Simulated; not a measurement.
# Ta2S2N: the cost of one run

Program: an electronic-structure code. Level of theory: DFT PBE+D3(BJ), scalar-relativistic, plane waves, PAW. These are calculated values, not measurements.

### Step 1. The structure to begin with

It takes space group P-3m1 (No. 164, trigonal). Conventional cell: a = 3.181 Å, b = 3.181 Å, c = 23.286 Å, α = 90.00°, β = 90.00°, γ = 120.00°. Ta (site symmetry 3m) is surrounded by 3 N at 2.24 Å and 3 S at 2.61 Å. N (site symmetry -3m) has 6 Ta at 2.24 Å as nearest neighbours. S (site symmetry 3m) has 3 Ta at 2.61 Å as nearest neighbours.

As a file:

```
Ta N S
1.0
     3.18080    0.00000    0.00000
    -1.59040    2.75465    0.00000
     0.00000    0.00000   23.28572
Ta N S
2 1 2
Direct
  0.33333 0.66667 0.55508
  0.66667 0.33333 0.44492
  0.00000 0.00000 0.50000
  0.00000 0.00000 0.63497
  0.00000 0.00000 0.36503
```

Free-standing sheet.

### Step 2. Relaxing the sheet and its cell in the plane

The input, input.yaml:

```yaml
crystal:
  lattice:
    - [3.1808, 0.0, 0.0]
    - [-1.5904, 2.7546536, 0.0]
    - [0.0, 0.0, 23.2857158829]
  atoms:
    - { symbol: Ta, position: [0.33333333, 0.66666667, 0.5550816682] }
    - { symbol: Ta, position: [0.66666667, 0.33333333, 0.4449183318] }
    - { symbol: "N", position: [0.0, 0.0, 0.5] }
    - { symbol: S, position: [0.0, 0.0, 0.6349693502] }
    - { symbol: S, position: [0.0, 0.0, 0.3650306498] }
basis:
  ecutwfc: 420.0
  fft_grid_basis: typed
kpoints:
  mp_grid: { grid: [12, 12, 1] }
hamiltonian:
  xc: pbe
  dispersion: d3bj
  pseudopotentials: { kind: paw }
scf:
  occupations: { method: gaussian, width: 0.05 }
output:
  forces: true
  eigenvalues: true
  stress: true
efield:
  axis: 3
  dipole_correction: true
  ramp_width: 0.04
relax:
  adjacent_minimum: "off"
  f_tol: 0.02
  max_steps: 60
  cell: { fix: [c, alpha, beta], stress_tol: 0.05 }
```

On the command line:

```
$ dft run input.yaml --threads 1 --pin off --max-ram 2211MiB --backend cpu --events-out ev --progress --plain --runs-dir out
```

**Question.** How long does this run take on 1 thread of Arm Neoverse N1, shared host, and how much memory does it need?

About 2.4 min, with a peak of 0.43 GiB.
